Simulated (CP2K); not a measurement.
# C2H5FOSi (SMILES FC1CO[SiH2]1) at PM6

What is the vertical ionisation energy of C2H5FOSi at PM6? 

Program for the calculation: CP2K 2026.2.

5 further runs of the same task are left out: 1 that didn't finish, 4 set aside as unsound or not needed.

### Step 1. The structure to begin with

C2H5FOSi: 10 atoms, total charge 0, spin state singlet. As SMILES, `FC1CO[SiH2]1`. The shape is that of a PBE0-D4/def2-TZVP optimisation.

Bond lengths: F1–C2 1.381 Å, C2–C3 1.541 Å, C3–O4 1.445 Å, C2–Si5 1.901 Å, O4–Si5 1.669 Å, C2–H6 1.092 Å, C3–H7 1.094 Å, C3–H8 1.093 Å, Si5–H9 1.486 Å, Si5–H10 1.485 Å. Some angles: F1–C2–C3 113.3°, F1–C2–Si5 118.4°, C3–C2–Si5 82.8°, C2–C3–O4 101.7°, C3–O4–Si5 94.5°, C2–Si5–O4 80.7°, F1–C2–H6 108.1°, C3–C2–H6 113.6°, Si5–C2–H6 118.8°, C2–C3–H7 110.5°.

### Step 2. A single-point energy at PM6

Input file job.inp:

```
&FORCE_EVAL
   METHOD QUICKSTEP
   &DFT
      CHARGE 0
      MULTIPLICITY 1
      &QS
         METHOD PM6
         EPS_DEFAULT 1.0E-10
         &SE
            &COULOMB
               CUTOFF [angstrom] 50
               RC_RANGE [angstrom] 0
            &END
            &EXCHANGE
               CUTOFF [angstrom] 50
               RC_RANGE [angstrom] 0
            &END
         &END
      &END
      &POISSON
         PERIODIC NONE
         POISSON_SOLVER ANALYTIC
      &END
      &SCF
         SCF_GUESS ATOMIC
         EPS_SCF 1.0E-06
         MAX_SCF 150
         &DIAGONALIZATION
            ALGORITHM STANDARD
         &END
         &MIXING
            METHOD DIRECT_P_MIXING
            ALPHA 0.4
         &END
      &END
      &PRINT
         &MOMENTS
            PERIODIC F
            REFERENCE COM
            MAX_MOMENT 1
         &END
         &MO ON
            ENERGIES T
            OCCUPATION_NUMBERS T
            NDIGITS 6
            &EACH
               QS_SCF 0
            &END
            ADD_LAST NUMERIC
         &END
         &HIRSHFELD OFF
         &END
      &END
   &END
   &SUBSYS
      &CELL
         ABC [angstrom] 15.3 16 14.7
         PERIODIC NONE
      &END
      &COORD
         UNIT bohr
         F     -3.4400574    -0.6194522    -1.5323789
         C     -1.6555891    -0.1570362     0.3153953
         C      0.5493434    -2.0594235     0.2896950
         O      2.7021194    -0.4089367    -0.0224877
         Si     0.9643272     2.1960507    -0.3907954
         H     -2.6276642    -0.0449755     2.1312331
         H      0.3728430    -3.3512403    -1.3143045
         H      0.7574022    -3.1465830     2.0333453
         H      1.5510872     4.2116326     1.4747423
         H      0.9830355     3.2830212    -2.9787753
      &END
      &TOPOLOGY
         &CENTER_COORDINATES
         &END
      &END
   &END
&END

&GLOBAL
   PROJECT_NAME job
   RUN_TYPE ENERGY
   PRINT_LEVEL MEDIUM
&END
```

On the command line:

```bash
$ OMP_NUM_THREADS=1 cp2k.psmp -i job.inp -o job.out
```

Output:

```text
CP2K| version string:                                       CP2K version 2026.2
[...]
 GLOBAL| Method name                                                        CP2K
[...]
 GLOBAL| Run type                                                         ENERGY
[...]
                             - Atoms:                                         10
[...]
                             - Spherical basis functions:                     30
[...]
 Number of electrons:                                                         30
[...]
     1 P_Mix/Diag. 0.40E+00    0.0     0.72149210       -35.6400664189 -3.56E+01
[...]
    19 DIIS/Diag.  0.84E-07    0.0     0.00000010       -42.2116287552 -2.00E-12
  *** SCF run converged in    19 steps ***
  Core-core repulsion energy [eV]:                           2173.13693952838503
  Core Hamiltonian energy [eV]:                             -1889.70645136853500
  Two-electron integral energy [eV]:                        -2864.13464285739292
  Electronic energy [eV]:                                   -3321.77377279723169
  Total energy [eV]:                                        -1148.63683326884643
  Atomic reference energy [eV]:                              1144.57088900309463
  Heat of formation [kcal/mol]:                               -93.76290965102181
[...]
 SE_DIPOLE| Moment [Debye]          0.49338159      -0.12320668      -1.10089347
 SE_DIPOLE| Derivative [a.u.]       0.00000000       0.00000000       0.00000000
 ENERGY| Total FORCE_EVAL ( QS ) energy [hartree]            -42.211628755223870
[...]
```

Wall time 0.2 s (1 thread of Arm Neoverse V2, shared host).

### Step 3. The doublet cation

Input file molecule.inp:

```
&GLOBAL
 PROJECT molecule
 RUN_TYPE ENERGY
 PRINT_LEVEL MEDIUM
&END GLOBAL

&FORCE_EVAL
 METHOD QS
 &DFT
  CHARGE 1
  MULTIPLICITY 2
  SPIN_POLARIZED T
  &QS
   METHOD PM6
   EPS_DEFAULT 1.0E-10
   &SE
    &COULOMB
     CUTOFF [angstrom] 50
     RC_RANGE [angstrom] 0
    &END COULOMB
    &EXCHANGE
     CUTOFF [angstrom] 50
     RC_RANGE [angstrom] 0
    &END EXCHANGE
   &END SE
  &END QS
  &POISSON
   PERIODIC NONE
   POISSON_SOLVER ANALYTIC
  &END POISSON
  &SCF
   SCF_GUESS ATOMIC
   EPS_SCF 1.0E-06
   MAX_SCF 40
   &OT
    MINIMIZER CG
    PRECONDITIONER FULL_SINGLE_INVERSE
   &END OT
   &OUTER_SCF
    EPS_SCF 1.0E-06
    MAX_SCF 10
   &END OUTER_SCF
  &END SCF
  &PRINT
   &MOMENTS
    PERIODIC F
    REFERENCE COM
    MAX_MOMENT 1
   &END MOMENTS
   &MO_CUBES
    NLUMO 3
    NHOMO -1
    WRITE_CUBE F
   &END MO_CUBES
   &HIRSHFELD OFF
   &END HIRSHFELD
  &END PRINT
 &END DFT
 &SUBSYS
  ! box in angstrom
  &CELL
   ABC 15.3 16 14.7
   PERIODIC NONE
  &END CELL
  &COORD
   UNIT bohr
   F     -3.4400574    -0.6194522    -1.5323789
   C     -1.6555891    -0.1570362     0.3153953
   C      0.5493434    -2.0594235     0.2896950
   O      2.7021194    -0.4089367    -0.0224877
   Si     0.9643272     2.1960507    -0.3907954
   H     -2.6276642    -0.0449755     2.1312331
   H      0.3728430    -3.3512403    -1.3143045
   H      0.7574022    -3.1465830     2.0333453
   H      1.5510872     4.2116326     1.4747423
   H      0.9830355     3.2830212    -2.9787753
  &END COORD
  &TOPOLOGY
   &CENTER_COORDINATES
   &END CENTER_COORDINATES
  &END TOPOLOGY
 &END SUBSYS
&END FORCE_EVAL
```

On the command line:

```bash
$ OMP_NUM_THREADS=1 cp2k.psmp -i molecule.inp > molecule.out 2>&1
```

Output:

```text
CP2K| version string:                                       CP2K version 2026.2
[...]
 GLOBAL| Method name                                                        CP2K
[...]
 GLOBAL| Run type                                                         ENERGY
[...]
                             - Atoms:                                         10
[...]
                             - Spherical basis functions:                     30
[...]
 Number of electrons:                                                         15
[...]
     1 OT CG       0.80E-01    0.0     0.17241141       -35.4987002432 -3.55E+01
[...]
    33 OT CG       0.46E+00    0.0     0.00000084       -41.8393746338 -2.77E-10
  *** SCF run converged in    33 steps ***
  Core-core repulsion energy [eV]:                           2173.13693952838503
  Core Hamiltonian energy [eV]:                             -1853.09235510854000
  Two-electron integral energy [eV]:                        -2917.10373579892848
  Electronic energy [eV]:                                   -3311.64422300800379
  Total energy [eV]:                                        -1138.50728347961899
  Atomic reference energy [eV]:                              1144.57088900309463
  Heat of formation [kcal/mol]:                               139.83007628658495
[...]
 SE_DIPOLE| Moment [Debye]          1.69211688      -1.14713053      -1.58735463
 SE_DIPOLE| Derivative [a.u.]       0.00000000       0.00000000       0.00000000
 *** WARNING in qs_scf_post_se.F:140 :: Printing of MO cube files not ***
 *** implemented for Semi-Empirical method.                           ***
 ENERGY| Total FORCE_EVAL ( QS ) energy [hartree]            -41.839374633837586
[...]
```

Wall time 1.3 s (1 thread of Arm Neoverse V2, shared host).

### Step 4. Summary of results

Level: PM6.

| quantity | value |
| --- | --- |
| singlet C2H5FOSi: total energy | -42.21163 Eh |
| singlet C2H5FOSi: dipole moment | 1.21 D |
| singlet C2H5FOSi: HOMO energy | -10.59 eV |
| singlet C2H5FOSi: heat of formation | -93.8 kcal/mol |
| doublet cation: total energy | -41.83937 Eh |
| doublet cation: heat of formation | 139.8 kcal/mol |
| vertical ionisation energy (to the doublet cation) | 10.130 eV |

**Reading.** Removing an electron at fixed nuclei costs 10.13 eV (977 kJ/mol).
